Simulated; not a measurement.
# Rb2Os: from a guess to a relaxed structure

The task: take a trial cell of Rb2Os to zero force and stress.

Method: DFT PBE, scalar-relativistic, plane waves, PAW.

## (1) The starting structure

It takes space group P-3m1 (No. 164, trigonal). The conventional cell has a = 4.747 Å, b = 4.747 Å, c = 9.808 Å, α = 90.00°, β = 90.00°, γ = 120.00°. Rb (site symmetry 3m) has 3 Os at 3.92 Å as nearest neighbours. Around Os (site symmetry -3m) lie 6 Rb at 3.92 Å.

Coordinates:

```cif
data_structure
_symmetry_space_group_name_H-M 'P-3m1'
_symmetry_Int_Tables_number 164
_cell_length_a 4.7468
_cell_length_b 4.7468
_cell_length_c 9.8084
_cell_angle_alpha 90.000
_cell_angle_beta 90.000
_cell_angle_gamma 120.000
_cell_volume 191.39
loop_
_atom_site_label
_atom_site_type_symbol
_atom_site_symmetry_multiplicity
_atom_site_Wyckoff_symbol
_atom_site_fract_x
_atom_site_fract_y
_atom_site_fract_z
_atom_site_occupancy
Rb1 Rb 2 d 0.33333 0.66667 0.28516 1
Os1 Os 1 a 0.00000 0.00000 0.00000 1
```

A structure generator made this guess: close-packed layers stacked ABC|A (P-3m1, No. 164). Lengths come from tabulated atomic sizes and are only a guess.

## (2) The guess as it stands, on a coarse mesh

Contents of input.yaml:

```yaml
crystal:
  lattice:
    - [4.74675294, 0.0, 0.0]
    - [-2.37337647, 4.11080863, 0.0]
    - [0.0, 0.0, 9.80844043]
  atoms:
    - { symbol: Rb, position: [0.33333333, 0.66666667, 0.28516442] }
    - { symbol: Rb, position: [0.66666667, 0.33333333, 0.71483558] }
    - { symbol: Os, position: [0.0, 0.0, 0.0] }
basis:
  ecutwfc: 420
kpoints:
  mp_grid: { grid: [6, 6, 2] }
hamiltonian:
  xc: pbe
scf:
  occupations: { method: gaussian, width: 0.1 }
  lower_state_search: "off"
output:
  forces: true
  stress: true
  eigenvalues: true
```

Started as:

```sh
$ dft run input.yaml --threads 1 --pin off --max-ram 2048MiB --backend cpu --events-out ev --progress --plain --runs-dir out
```

What it wrote, shortened:

```text
[...]
SCF converged after 9 iterations
Free energy (F): -17912.178384 eV
[...]
E sigma→0 (E₀):  -17912.133459 eV
Entropy (-TS):   -0.089850 eV (-29.950 meV/atom)
Fermi energy:    2.934524 eV
[...]
--- Forces (eV/Å), atoms counted from 1 ---
  atom   1  Rb     0.00000000     0.00000000    -0.74363452
  atom   2  Rb    -0.00000000     0.00000000     0.74363452
  atom   3  Os     0.00000000     0.00000000     0.00000000
[...]
--- Stress (GPa, compression-positive) ---
       -1.743100       0.000000      -0.000000
        0.000000      -1.743100       0.000000
       -0.000000       0.000000      -2.906620
  P = ⅓ Tr σ = -2.1309 GPa (-21.309 kbar)
--- Band table (eV; the first three rows and the last of 14) ---
  k-point 0: bands = ["-81.5962", "-41.1001", "-41.1001", "-40.9310", "-25.2235", "-25.2211", "-9.3171", "-9.2759", "-9.2759", "-9.2689", "-9.2689", "-9.2461", "0.4188", "2.1456", "2.7521", "2.7521", "2.9109", "2.9300", "2.9300", "2.9934", "6.4976"]
[...]
```

It took 3.1 s on 1 thread of Intel Xeon Platinum 8375C at 2.90GHz (Ice Lake), shared host; peak memory 0.44 GiB.

The probe gives pressure -2.1 GPa, largest force 0.74 eV/Å, gap on this mesh none (metal). A guess like this is first relaxed loosely on the coarse mesh.

## (3) Coarse relaxation

input.yaml: that of step 2 with these lines changed.

```diff
@@ -22 +22,6 @@
   eigenvalues: true
+relax:
+  adjacent_minimum: "off"
+  f_tol: 0.04
+  max_steps: 70
+  cell: { stress_tol: 0.4 }
```

Started as:

```sh
$ dft run input.yaml --threads 1 --pin off --max-ram 2048MiB --backend cpu --events-out ev --progress --plain --runs-dir out
```

What it wrote:

```text
Warning: RAYON_NUM_THREADS=1 ignored (pool sized by the plan → 1); use --threads N
Engine: dft, x86_64-unknown-linux-gnu
Pseudopotentials: kind: paw
Pseudopotential: Rb, paw, valence charge 9, recommended cutoff 420 eV (normal), Rb.paw
Pseudopotential: Os, paw, valence charge 16, recommended cutoff 420 eV (normal), Os.paw
Functional definition: PBE
  parameter kappa = 0.804
  parameter beta = 0.06672455060314922
  exchange = pbe_x(kappa = kappa, mu = beta*pi^2/3)
  correlation = pbe_c(beta = beta)
Crystal: 3 atoms, lattice volume = 191.392 Å³
Basis set: ecut = 420 eV, 3687 PW (Γ), exchange–correlation on 64×64×144 points (8 copies of the dense FFT grid, shifted against one another)
Bands: 21, of which v1, the nominal top of the filled ones, is band 17 counted from 1 (16 counted from 0)
Symmetry: 12 space group operations
Space group: P-3m1 (ITA 164), of the structure as read, at distance tolerance 5.8e-5 Å
k-points: 14 of 72
Non-local potential: Rb, projectors of the file, l = 0: 3, l = 1: 2, l = 2: 2
Non-local potential: Os, projectors of the file, l = 0: 3, l = 1: 2, l = 2: 2, l = 3: 1
PAW form: soft (Blöchl's): semilocal exchange-correlation on the pseudo side does not see the compensation charge
PAW one-centre angular grid: Rb, 110 points (default); XC on 64 Gauss nodes
PAW one-centre angular grid: Os, 590 points (default); XC on 64 Gauss nodes
Initial density: superposition of atomic densities (neutral atoms: chi_scale 0, normalization atom), corrected by the library's trained network
Initial wavefunctions: pseudopotential atomic-orbital guess
Functional: x = pbe(κ = 0.804, μ = 0.2195149727645171), c = pbe(β = 0.06672455060314922)
SCF iter   1: F=—  HF=-17912.180145 eV  |F-HF|=—  |Δ(HF+E_count)|=         —  Δρ=5.53e-3  dr2=6.27e-2  ethr=1.77e-3  ⟨swp⟩=6.1  Hψ=1439  notcnv=0
preconditioner: auto → Kerker (q_TF=auto, 2.046 Å⁻¹)  [metal: Δε(μ)=0.005 eV  Ē_g=7.877 eV  σ=0.100 eV  W_gap=0.03  n_scr=36 (ndim 8)  ℏωp=12.6 eV  f_vac=0.005  D(μ)=18.19/eV (n_scr^D=234)]
SCF iter   2: F=—  HF=-17912.180186 eV  |F-HF|=—  |Δ(HF+E_count)|=   4.18e-5  Δρ=4.09e-3  dr2=2.45e-2  ethr=1.84e-4  ⟨swp⟩=1.1  Hψ=407  notcnv=0
SCF iter   3: F=—  HF=-17912.178134 eV  |F-HF|=—  |Δ(HF+E_count)|=   2.05e-3  Δρ=1.45e-3  dr2=6.30e-3  ethr=7.21e-5  ⟨swp⟩=1.0  Hψ=294  notcnv=0
SCF iter   4: F=—  HF=-17912.178212 eV  |F-HF|=—  |Δ(HF+E_count)|=   7.79e-5  Δρ=5.53e-4  dr2=1.45e-3  ethr=1.85e-5  ⟨swp⟩=1.0  Hψ=294  notcnv=0
SCF iter   5: F=—  HF=-17912.178261 eV  |F-HF|=—  |Δ(HF+E_count)|=   4.94e-5  Δρ=1.77e-4  dr2=3.64e-4  ethr=4.27e-6  ⟨swp⟩=2.0  Hψ=345  notcnv=0
SCF iter   6: F=—  HF=-17912.178250 eV  |F-HF|=—  |Δ(HF+E_count)|=   1.08e-5  Δρ=9.86e-5  dr2=6.08e-5  ethr=1.07e-6  ⟨swp⟩=1.1  Hψ=296  notcnv=0
SCF iter   7: F=—  HF=-17912.178384 eV  |F-HF|=—  |Δ(HF+E_count)|=   1.33e-4  Δρ=2.10e-5  dr2=2.26e-6  ethr=1.79e-7  ⟨swp⟩=2.4  Hψ=418  notcnv=0
SCF iter   8: F=—  HF=-17912.178384 eV  |F-HF|=—  |Δ(HF+E_count)|=   6.26e-7  Δρ=8.45e-6  dr2=3.01e-7  ethr=6.65e-9  ⟨swp⟩=2.4  Hψ=409  notcnv=0
SCF iter   9: F=-17912.178384 eV  HF=-17912.178384 eV  |F-HF|=1.36e-8  |Δ(HF+E_count)|=   1.46e-7  Δρ=2.45e-6  dr2=2.40e-8  ethr=2.94e-10  ⟨swp⟩=6.0  Hψ=1237  notcnv=0
SCF 1 converged in 9 iterations: F = -17912.178384 eV  dr2 = 2.40e-8
relax step   1: F+E_penalty+E_count = -17912.17838440 eV  Δ(F+E_penalty+E_count) = +0.000e0 eV  max|allowed force component| = 7.436e-1 eV/Å  Δτ_max = 0.0000 Å  P = -2.131 GPa  Ω = 191.392 Å³  (9 SCF iters, dr2 threshold 1.00e-7 eV, accepted)
Crystal: 3 atoms, lattice volume = 186.332 Å³
Basis set: ecut = 420 eV, 3651 PW (Γ), exchange–correlation on 64×64×144 points (8 copies of the dense FFT grid, shifted against one another)
Initial density: handed on by an earlier stage of this run
Initial wavefunctions: those handed on with the density
SCF iter   1: F=—  HF=-17912.634158 eV  |F-HF|=—  |Δ(HF+E_count)|=         —  Δρ=9.70e-3  dr2=1.21e0  ethr=3.10e-3  ⟨swp⟩=6.0  Hψ=1349  notcnv=0
preconditioner: auto → LDOS  [metal: Δε(μ)=0.056 eV  Ē_g=7.993 eV  σ=0.100 eV  W_gap=0.31  n_scr=36 (ndim 8)  ℏωp=12.8 eV  f_vac=0.027  D(μ)=13.18/eV (n_scr^D=136)  β→1.0]
SCF iter   2: F=—  HF=-17912.674719 eV  |F-HF|=—  |Δ(HF+E_count)|=   4.06e-2  Δρ=1.55e-2  dr2=2.72e0  ethr=3.10e-3  ⟨swp⟩=3.0  Hψ=636  notcnv=0  recentre
SCF iter   3: F=—  HF=-17912.521048 eV  |F-HF|=—  |Δ(HF+E_count)|=   1.54e-1  Δρ=4.37e-3  dr2=1.55e-1  ethr=3.10e-3  ⟨swp⟩=2.6  Hψ=501  notcnv=0
SCF iter   4: F=—  HF=-17912.512237 eV  |F-HF|=—  |Δ(HF+E_count)|=   8.81e-3  Δρ=1.77e-3  dr2=2.96e-2  ethr=4.55e-4  ⟨swp⟩=1.1  Hψ=319  notcnv=0
SCF iter   5: F=—  HF=-17912.514825 eV  |F-HF|=—  |Δ(HF+E_count)|=   2.59e-3  Δρ=3.74e-3  dr2=5.79e-2  ethr=8.71e-5  ⟨swp⟩=1.1  Hψ=304  notcnv=0
SCF iter   6: F=—  HF=-17912.511263 eV  |F-HF|=—  |Δ(HF+E_count)|=   3.56e-3  Δρ=1.53e-3  dr2=9.63e-3  ethr=8.71e-5  ⟨swp⟩=1.0  Hψ=318  notcnv=0
SCF iter   7: F=—  HF=-17912.510581 eV  |F-HF|=—  |Δ(HF+E_count)|=   6.83e-4  Δρ=2.91e-4  dr2=2.79e-4  ethr=2.83e-5  ⟨swp⟩=1.0  Hψ=294  notcnv=0
SCF iter   8: F=—  HF=-17912.510701 eV  |F-HF|=—  |Δ(HF+E_count)|=   1.20e-4  Δρ=3.56e-5  dr2=1.08e-5  ethr=8.19e-7  ⟨swp⟩=1.0  Hψ=302  notcnv=0
SCF iter   9: F=-17912.510700 eV  HF=-17912.510700 eV  |F-HF|=5.29e-8  |Δ(HF+E_count)|=   1.31e-8  Δρ=4.67e-6  dr2=1.30e-7  ethr=8.82e-10  ⟨swp⟩=5.1  Hψ=1465  notcnv=0
SCF 2 converged in 9 iterations: F = -17912.510700 eV  dr2 = 1.30e-7
relax step   2: F+E_penalty+E_count = -17912.51070044 eV  Δ(F+E_penalty+E_count) = -3.323e-1 eV  max|allowed force component| = 6.248e-1 eV/Å  Δτ_max = 0.1943 Å  P = -2.013 GPa  Ω = 186.332 Å³  energy of the carried Pulay correction = +1.159e-4 eV  (9 SCF iters, dr2 threshold 3.00e-7 eV, accepted)
Crystal: 3 atoms, lattice volume = 174.860 Å³
Basis set: ecut = 420 eV, 3421 PW (Γ), exchange–correlation on 64×64×144 points (8 copies of the dense FFT grid, shifted against one another)
iter 1 solved again at ethr=2.25e-3 eV; its pass at ethr=3.10e-3 eV (dr2=7.65e-1 eV) is discarded
SCF iter   1: F=—  HF=-17912.944551 eV  |F-HF|=—  |Δ(HF+E_count)|=         —  Δρ=8.11e-3  dr2=7.69e-1  ethr=2.25e-3  ⟨swp⟩=1.0  Hψ=1744  notcnv=0
preconditioner: auto → LDOS  [insulator: Δε(μ)=0.113 eV  Ē_g=8.001 eV  σ=0.100 eV  W_gap=0.57  n_scr=36 (ndim 8)  ℏωp=13.2 eV  f_vac=0.221  D(μ)=11.44/eV (n_scr^D=136)  ε∞_Penn≈3.7  β→1.0]
SCF iter   2: F=—  HF=-17912.921713 eV  |F-HF|=—  |Δ(HF+E_count)|=   2.28e-2  Δρ=1.05e-2  dr2=8.66e-1  ethr=2.25e-3  ⟨swp⟩=3.3  Hψ=714  notcnv=0
SCF iter   3: F=—  HF=-17912.842169 eV  |F-HF|=—  |Δ(HF+E_count)|=   7.95e-2  Δρ=2.58e-3  dr2=1.21e-2  ethr=2.25e-3  ⟨swp⟩=1.6  Hψ=384  notcnv=0
SCF iter   4: F=—  HF=-17912.842007 eV  |F-HF|=—  |Δ(HF+E_count)|=   1.62e-4  Δρ=1.29e-3  dr2=1.52e-2  ethr=3.55e-5  ⟨swp⟩=2.0  Hψ=402  notcnv=0
SCF iter   5: F=—  HF=-17912.841217 eV  |F-HF|=—  |Δ(HF+E_count)|=   7.90e-4  Δρ=9.11e-4  dr2=3.31e-3  ethr=3.55e-5  ⟨swp⟩=1.6  Hψ=305  notcnv=0
SCF iter   6: F=—  HF=-17912.840942 eV  |F-HF|=—  |Δ(HF+E_count)|=   2.75e-4  Δρ=3.71e-4  dr2=5.13e-4  ethr=9.74e-6  ⟨swp⟩=1.2  Hψ=326  notcnv=0
SCF iter   7: F=—  HF=-17912.840951 eV  |F-HF|=—  |Δ(HF+E_count)|=   9.25e-6  Δρ=2.23e-4  dr2=2.22e-4  ethr=1.51e-6  ⟨swp⟩=1.0  Hψ=302  notcnv=0
SCF iter   8: F=—  HF=-17912.841096 eV  |F-HF|=—  |Δ(HF+E_count)|=   1.44e-4  Δρ=5.60e-5  dr2=1.61e-5  ethr=6.54e-7  ⟨swp⟩=1.1  Hψ=295  notcnv=0
SCF iter   9: F=—  HF=-17912.841095 eV  |F-HF|=—  |Δ(HF+E_count)|=   3.38e-7  Δρ=1.45e-5  dr2=1.67e-6  ethr=4.75e-8  ⟨swp⟩=1.0  Hψ=294  notcnv=0
SCF iter  10: F=-17912.841095 eV  HF=-17912.841095 eV  |F-HF|=8.08e-10  |Δ(HF+E_count)|=   5.03e-8  Δρ=1.49e-6  dr2=6.11e-9  ethr=8.82e-10  ⟨swp⟩=4.4  Hψ=1175  notcnv=0
SCF 3 converged in 10 iterations: F = -17912.841095 eV  dr2 = 6.11e-9
relax step   3: F+E_penalty+E_count = -17912.84109524 eV  Δ(F+E_penalty+E_count) = -3.304e-1 eV  max|allowed force component| = 3.794e-1 eV/Å  Δτ_max = 0.1950 Å  P = -1.505 GPa  Ω = 174.860 Å³  energy of the carried Pulay correction = +3.906e-4 eV  (10 SCF iters, dr2 threshold 3.00e-7 eV, accepted)
[... from here on, the SCF cycles and remarks between the steps are left out ...]
relax step   4: F+E_penalty+E_count = -17912.98239405 eV  Δ(F+E_penalty+E_count) = -1.413e-1 eV  max|allowed force component| = 2.008e-1 eV/Å  Δτ_max = 0.1950 Å  P = +0.021 GPa  Ω = 157.155 Å³  energy of the carried Pulay correction = +8.501e-4 eV  (11 SCF iters, dr2 threshold 3.00e-7 eV, accepted)
relax step   5: F+E_penalty+E_count = -17913.01990031 eV  Δ(F+E_penalty+E_count) = -3.751e-2 eV  max|allowed force component| = 8.628e-2 eV/Å  Δτ_max = 0.0859 Å  P = -0.430 GPa  Ω = 153.861 Å³  energy of the carried Pulay correction = +9.409e-4 eV  (8 SCF iters, dr2 threshold 3.00e-7 eV, accepted)
relax step   6: F+E_penalty+E_count = -17913.15748045 eV  Δ(F+E_penalty+E_count) = -1.376e-1 eV  max|allowed force component| = 2.619e-2 eV/Å  Δτ_max = 0.1668 Å  P = -1.189 GPa  Ω = 138.708 Å³  energy of the carried Pulay correction = +1.382e-3 eV  (9 SCF iters, dr2 threshold 3.00e-7 eV, accepted)
relax step   7: F+E_penalty+E_count = -17913.36073720 eV  Δ(F+E_penalty+E_count) = -2.033e-1 eV  max|allowed force component| = 5.037e-2 eV/Å  Δτ_max = 0.1034 Å  P = -1.652 GPa  Ω = 124.161 Å³  energy of the carried Pulay correction = +1.845e-3 eV  (9 SCF iters, dr2 threshold 3.00e-7 eV, accepted)
relax step   8: F+E_penalty+E_count = -17913.62445342 eV  Δ(F+E_penalty+E_count) = -2.637e-1 eV  max|allowed force component| = 8.380e-2 eV/Å  Δτ_max = 0.0823 Å  P = -1.873 GPa  Ω = 110.564 Å³  energy of the carried Pulay correction = +2.317e-3 eV  (9 SCF iters, dr2 threshold 3.00e-7 eV, accepted)
relax step   9: F+E_penalty+E_count = -17913.89905327 eV  Δ(F+E_penalty+E_count) = -2.746e-1 eV  max|allowed force component| = 1.516e-1 eV/Å  Δτ_max = 0.0643 Å  P = -1.521 GPa  Ω = 98.085 Å³  energy of the carried Pulay correction = +2.788e-3 eV  (10 SCF iters, dr2 threshold 3.00e-7 eV, accepted)
relax step  10: F+E_penalty+E_count = -17914.09077763 eV  Δ(F+E_penalty+E_count) = -1.917e-1 eV  max|allowed force component| = 2.750e-2 eV/Å  Δτ_max = 0.0335 Å  P = +0.754 GPa  Ω = 87.627 Å³  energy of the carried Pulay correction = +3.213e-3 eV  (10 SCF iters, dr2 threshold 3.00e-7 eV, accepted)
relax step  11: F+E_penalty+E_count = -17914.08481841 eV  Δ(F+E_penalty+E_count) = +5.959e-3 eV  max|allowed force component| = 2.671e-1 eV/Å  Δτ_max = 0.0550 Å  P = +0.290 GPa  Ω = 86.118 Å³  energy of the carried Pulay correction = +3.277e-3 eV  (11 SCF iters, dr2 threshold 3.00e-7 eV, rejected (line search))
relax step  12: F+E_penalty+E_count = -17914.11832338 eV  Δ(F+E_penalty+E_count) = -2.755e-2 eV  max|allowed force component| = 2.969e-2 eV/Å  Δτ_max = 0.0187 Å  P = +0.304 GPa  Ω = 88.852 Å³  energy of the carried Pulay correction = +3.162e-3 eV  (13 SCF iters, accepted)
relax step  13: F+E_penalty+E_count = -17914.13219252 eV  Δ(F+E_penalty+E_count) = -1.387e-2 eV  max|allowed force component| = 1.683e-2 eV/Å  Δτ_max = 0.0533 Å  P = +0.390 GPa  Ω = 89.723 Å³  energy of the carried Pulay correction = +3.126e-3 eV  (8 SCF iters, dr2 threshold 3.00e-7 eV, accepted)
relax step  14: F+E_penalty+E_count = -17914.13447244 eV  Δ(F+E_penalty+E_count) = -2.280e-3 eV  max|allowed force component| = 3.697e-4 eV/Å  Δτ_max = 0.0353 Å  P = -0.045 GPa  Ω = 91.855 Å³  energy of the carried Pulay correction = +3.038e-3 eV  (9 SCF iters, dr2 threshold 3.00e-7 eV, accepted)
Basis set: ecut = 420 eV, 1799 PW (Γ), exchange–correlation on 48×48×144 points (8 copies of the dense FFT grid, shifted against one another)
Initial wavefunctions: pseudopotential atomic-orbital guess (no wavefunctions were taken with the density)
iter 1 solved again at ethr=1.08e-6 eV; its pass at ethr=3.10e-3 eV (dr2=3.66e-4 eV) is discarded
SCF iter   1: F=—  HF=-17914.132545 eV  |F-HF|=—  |Δ(HF+E_count)|=         —  Δρ=2.99e-4  dr2=9.57e-6  ethr=1.08e-6  ⟨swp⟩=3.0  Hψ=2263  notcnv=0
preconditioner: auto → none  [insulator: Δε(μ)=0.114 eV  Ē_g=9.390 eV  σ=0.100 eV  W_gap=0.53  n_scr=12 (ndim 8)  ℏωp=18.2 eV  f_vac=0.000  D(μ)=3.35/eV (n_scr^D=26)  ε∞_Penn≈4.7]
SCF iter   2: F=—  HF=-17914.132594 eV  |F-HF|=—  |Δ(HF+E_count)|=   4.95e-5  Δρ=1.45e-4  dr2=2.12e-6  ethr=2.82e-8  ⟨swp⟩=2.3  Hψ=502  notcnv=0
SCF iter   3: F=—  HF=-17914.132599 eV  |F-HF|=—  |Δ(HF+E_count)|=   4.45e-6  Δρ=1.55e-5  dr2=5.37e-7  ethr=6.23e-9  ⟨swp⟩=2.0  Hψ=527  notcnv=0
SCF iter   4: F=—  HF=-17914.132599 eV  |F-HF|=—  |Δ(HF+E_count)|=   1.31e-7  Δρ=6.28e-6  dr2=2.09e-7  ethr=1.58e-9  ⟨swp⟩=1.1  Hψ=295  notcnv=0
SCF iter   5: F=—  HF=-17914.132599 eV  |F-HF|=—  |Δ(HF+E_count)|=   2.12e-9  Δρ=3.61e-6  dr2=5.83e-8  ethr=6.14e-10  ⟨swp⟩=2.1  Hψ=423  notcnv=0
SCF iter   6: F=—  HF=-17914.132599 eV  |F-HF|=—  |Δ(HF+E_count)|=   3.71e-9  Δρ=2.43e-6  dr2=3.94e-8  ethr=1.71e-10  ⟨swp⟩=1.0  Hψ=294  notcnv=0
SCF iter   7: F=—  HF=-17914.132599 eV  |F-HF|=—  |Δ(HF+E_count)|=  5.46e-11  Δρ=6.32e-7  dr2=2.70e-9  ethr=1.16e-10  ⟨swp⟩=1.0  Hψ=294  notcnv=0
SCF iter   8: F=-17914.132599 eV  HF=-17914.132599 eV  |F-HF|=3.27e-11  |Δ(HF+E_count)|=  3.64e-12  Δρ=1.07e-7  dr2=3.75e-11  ethr=5.65e-12  ⟨swp⟩=3.3  Hψ=751  notcnv=0
SCF 15 converged in 8 iterations: F = -17914.132599 eV  dr2 = 3.75e-11
relax step  15: F+E_penalty+E_count = -17914.13259892 eV  Δ(F+E_penalty+E_count) = +1.874e-3 eV  max|allowed force component| = 1.822e-4 eV/Å  Δτ_max = 0.0000 Å  P = -0.047 GPa  Ω = 91.855 Å³  stress off target by 1.25e-1 GPa  SCF on the basis re-selected at this cell (its energy is not comparable with the rows above)  (8 SCF iters)
basis re-selected at this cell: Δ(F+E_penalty+E_count) = +1.874e-3 eV, ΔP = -0.002 GPa vs the last step (what re-selecting the basis moved, of the pressure what is left beyond the Pulay correction that the steps carried, after the strain that the cell walked since its last selection, with what the two solves' SCF thresholds leave and, on support functions, any second-order correction that the steps lacked; it is no measure of the basis error at this ecutwfc). The dense FFT grid was sized anew with the basis: this SCF ran on 24×24×72 points, the steps before it on 32×32×72, so part of this shift can come from that change (see relax.cell in the input reference). This SCF's stress stands 1.25e-1 GPa from its target on what of the cell is left free (relax.cell.stress_tol is 4.00e-1 GPa) and its largest allowed force component is 1.82e-4 eV/Å (relax.f_tol is 4.00e-2 eV/Å): within both
SCF converged after 8 iterations
Free energy (F): -17914.132599 eV
Harris-Foulkes:  -17914.132599 eV  (|F-HF|=3.27e-11)
Internal energy: -17914.115861 eV  (E = F + TS)
E sigma→0 (E₀):  -17914.124230 eV
Entropy (-TS):   -0.016738 eV (-5.579 meV/atom)
Fermi energy:    9.582637 eV
--- Per-component energies (eV) ---
  E_band       = -401.012511
  E_kinetic    = 948.775023
  E_local      = -4340.326995  (includes V_loc(G=0)·N_el)
  E_nonlocal   = 345.158666
  E_hartree    = 1741.942944
  E_xc         = -526.353471
  E_vxc        = -555.874998  (∫ρ·V_xc dr)
  E_paw        = -14247.298795  (= ΣΔE_a)
  E_vpaw       = -282.629573  (= ΣTr[D̂ρ^β])
  E_aug_tail   = -0.000069  (compensation charges beyond the density's cutoff)
  E_ewald      = -1836.013163
  E_smearing   = -0.016738  (= −TS)
  E_closure    = -0.000000  (closes the sum)
  Σ components = -17914.132599   (vs F -17914.132599, Δ=0.00e0)
--- Forces (eV/Å), atoms counted from 1 ---
  atom   1  Rb    -0.00000000    -0.00000000    -0.00018220
  atom   2  Rb     0.00000000     0.00000000     0.00018220
  atom   3  Os     0.00000000     0.00000000     0.00000000
  max |Σ_I F_I| component: 3.29e-32 eV/Å
--- Stress (GPa, compression-positive) ---
       -0.008205       0.000000       0.000000
        0.000000      -0.008205      -0.000000
        0.000000      -0.000000      -0.125237
  P = ⅓ Tr σ = -0.0472 GPa (-0.472 kbar)
--- Band table (eV; the first three rows and the last of 14) ---
  k-point 0: bands = ["-75.5994", "-35.0023", "-35.0023", "-34.8354", "-19.8122", "-19.8079", "-3.8831", "-3.7364", "-2.4232", "-2.4232", "-2.4204", "-2.4204", "4.5757", "7.4899", "8.7299", "8.7299", "9.0043", "9.0320", "9.9539", "9.9539", "11.2390"]
  k-point 1: bands = ["-75.5994", "-35.0023", "-35.0023", "-34.8354", "-19.8109", "-19.8092", "-3.8295", "-3.7925", "-2.4227", "-2.4227", "-2.4209", "-2.4209", "4.6357", "7.6672", "7.8914", "8.7299", "8.7299", "9.9540", "9.9540", "10.4534", "10.7721"]
  k-point 2: bands = ["-75.5980", "-35.0336", "-35.0102", "-34.8315", "-19.6859", "-19.6825", "-3.7116", "-3.5950", "-3.2597", "-3.2525", "-2.5953", "-2.5932", "5.2789", "8.0075", "8.4302", "8.8324", "9.0873", "9.1979", "9.8408", "10.5456", "12.0722"]
  k-point 13: bands = ["-75.5934", "-35.0900", "-35.0900", "-34.8177", "-19.2042", "-19.2042", "-4.5214", "-4.5075", "-4.4959", "-4.4959", "-3.0473", "-3.0473", "8.1516", "8.1516", "8.4072", "8.4072", "8.4131", "11.6089", "12.2339", "12.2975", "12.2975"]
--- Relaxed structure (14 steps of the walk, 13 accepted, 1 SCFs on fresh bases) ---
  F+E_penalty+E_count = -17914.13259892 eV   max|allowed force component| = 1.822e-4 eV/Å   (the final SCF, on the basis selected at the relaxed cell)
  cell:  # Å, volume = 91.8553 Å³
    - [3.2128832403581002, 1.692094270995463e-33, 1.2690707032465972e-33]
    - [-1.6064416201790501, 2.782438505543379, -6.862471004814069e-33]
    - [2.6223409041732375e-33, -1.4859931790315014e-32, 10.275045401739922]
  atoms:
    - { symbol: Rb, position: [0.3333333333333333, 0.6666666666666666, 0.2624861741339622] }
    - { symbol: Rb, position: [0.6666666666666666, 0.3333333333333333, 0.7375138258660379] }
    - { symbol: Os, position: [1.0938933489806048e-34, 2.9541774748546367e-34, 9.432548022869495e-19] }
```

It took 53 s on 1 thread of Intel Xeon Platinum 8375C at 2.90GHz (Ice Lake), shared host; peak memory 0.47 GiB.

The steps of the relaxation:

| step | energy from step 1 (eV/cell) | largest force component (eV/Å) | pressure (GPa) | volume (Å³) |
| --- | --- | --- | --- | --- |
| 1 | 0.0000 | 0.7436 | -2.13 | 191.39 |
| 2 | -0.3323 | 0.6248 | -2.01 | 186.33 |
| 3 | -0.6627 | 0.3794 | -1.51 | 174.86 |
| 4 | -0.8040 | 0.2008 | 0.02 | 157.15 |
| 5 | -0.8415 | 0.0863 | -0.43 | 153.86 |
| 6 | -0.9791 | 0.0262 | -1.19 | 138.71 |
| 7 | -1.1824 | 0.0504 | -1.65 | 124.16 |
| 8 | -1.4461 | 0.0838 | -1.87 | 110.56 |
| 9 | -1.7207 | 0.1516 | -1.52 | 98.08 |
| 10 | -1.9124 | 0.0275 | 0.75 | 87.63 |
| 11 | -1.9064 | 0.2671 | 0.29 | 86.12 |
| 12 | -1.9399 | 0.0297 | 0.30 | 88.85 |
| 13 | -1.9538 | 0.0168 | 0.39 | 89.72 |
| 14 | -1.9561 | 0.0004 | -0.05 | 91.86 |
| 15 | -1.9542 | 0.0002 | -0.05 | 91.86 |

Step 1 is the start. Step 15 repeats the geometry before it on a plane-wave basis chosen anew for that cell, so its energy need not be comparable with the rows above. Step 11 was tried and not accepted.

|  | before | after | change |
| --- | --- | --- | --- |
| a (Å) | 4.747 | 3.213 | -32.3 % |
| b (Å) | 4.747 | 3.213 | -32.3 % |
| c (Å) | 9.808 | 10.275 | +4.8 % |
| volume (Å³/atom) | 63.80 | 30.62 | -52.0 % |
| shortest distance (Å) | 3.916 | 3.213 | -18.0 % |
| space group (0.01 Å) | P-3m1 | P-3m1 | same |

The run keeps the 12 symmetry operations of the start, so it could not have lowered the symmetry.

[end of part 1 of 2]
